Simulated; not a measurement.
**HfO2: pressure against volume**

The task here is to estimate one member of a computed series from the others.

Method: DFT LDA, scalar-relativistic.

## The system as given

Symmetry: Fm-3m, No. 225, cubic system. Conventional cell: a = 5.115 Å, b = 5.115 Å, c = 5.115 Å, α = 90.00°, β = 90.00°, γ = 90.00°. Hf (site symmetry m-3m) has 8 O at 2.21 Å in its first shell of neighbours. O (site symmetry -43m) has 4 Hf at 2.21 Å in its first shell of neighbours.

Coordinates:

```
CELL_PARAMETERS angstrom
0.00000 2.55750 2.55750
2.55750 0.00000 2.55750
2.55750 2.55750 0.00000
ATOMIC_POSITIONS crystal
Hf 0.00000 0.00000 0.00000
O 0.25000 0.25000 0.25000
O 0.75000 0.75000 0.75000
```

Atoms are numbered in the order of the input: Hf1, O2, O3.

Set-up of the first run:

The input, input.yaml:

```yaml
crystal:
  lattice:
    - [0.0, 2.522934952, 2.522934952]
    - [2.522934952, 0.0, 2.522934952]
    - [2.522934952, 2.522934952, 0.0]
  atoms:
    - { symbol: Hf, position: [0.0, 0.0, 0.0] }
    - { symbol: O, position: [0.25, 0.25, 0.25] }
    - { symbol: O, position: [0.75, 0.75, 0.75] }
kpoints:
  mp_grid: { grid: [8, 8, 8] }
  band_path:
    path:
      - [0.0, 0.0, 0.0]
      - [0.5, 0.0, 0.5]
      - [0.625, 0.25, 0.625]
      - [0.375, 0.375, 0.75]
      - [0.0, 0.0, 0.0]
      - [0.5, 0.5, 0.5]
      - [0.5, 0.25, 0.75]
      - [0.5, 0.0, 0.5]
    npoints: 5
scf:
  occupations: { method: fermi_dirac, width: 0.01 }
hamiltonian:
  xc: lda
  pseudopotentials: { kind: all_electron, lapw: { basis_error: 0.001 } }
output:
  forces: true
  stress: true
  eigenvalues: true
```

On the command line:

```bash
dft run input.yaml --threads 1 --pin off --max-ram 4096MiB --backend cpu --events-out ev --progress --plain --runs-dir out
```

Among the steps run: Volume × 0.96, LAPW; Volume × 0.96, PAW; Volume × 0.96, crystal datasets; Volume × 0.99, LAPW; Volume × 0.99, PAW; Volume × 0.99, crystal datasets; Volume × 1.02, LAPW; Volume × 1.02, PAW; Volume × 1.02, crystal datasets; Volume × 1.06, LAPW; Volume × 1.06, PAW; Volume × 1.06, crystal datasets.

One table of the session follows, with a row left open; its other results are not shown here.

```
          method  volume (Å³/atom)  pressure (GPa)  gap on the k mesh (eV)
            LAPW            10.706           -7.02                    3.59
            LAPW            11.041          -14.30                    3.52
            LAPW            11.375          -20.46                    3.45
            LAPW            11.821          -27.20                    3.36
             PAW            10.706           -7.15                    3.60
             PAW            11.041          -14.39                    3.53
             PAW            11.375          -20.52                    3.46
             PAW            11.821               ?                       ?
crystal datasets            10.706           -7.02                    3.59
crystal datasets            11.041          -14.30                    3.52
crystal datasets            11.375          -20.46                    3.45
crystal datasets            11.821          -27.20                    3.36
```

Q: Estimate the row for PAW, 11.821 from the others.

As computed: pressure (GPa): -27.26; gap on the k mesh (eV): 3.37. In the column «pressure (GPa)» it is the lowest.

Limits of these values: Warnings in the runs' records: gradients without spin orbit, crystal datasets made.

Timing: 12 timed runs behind this (inputs of 3 atoms) took 3.3 to 25 s of wall time each (median 10 s), on one thread of Arm Neoverse V1. The hosts were shared with other jobs. The program was a development build.
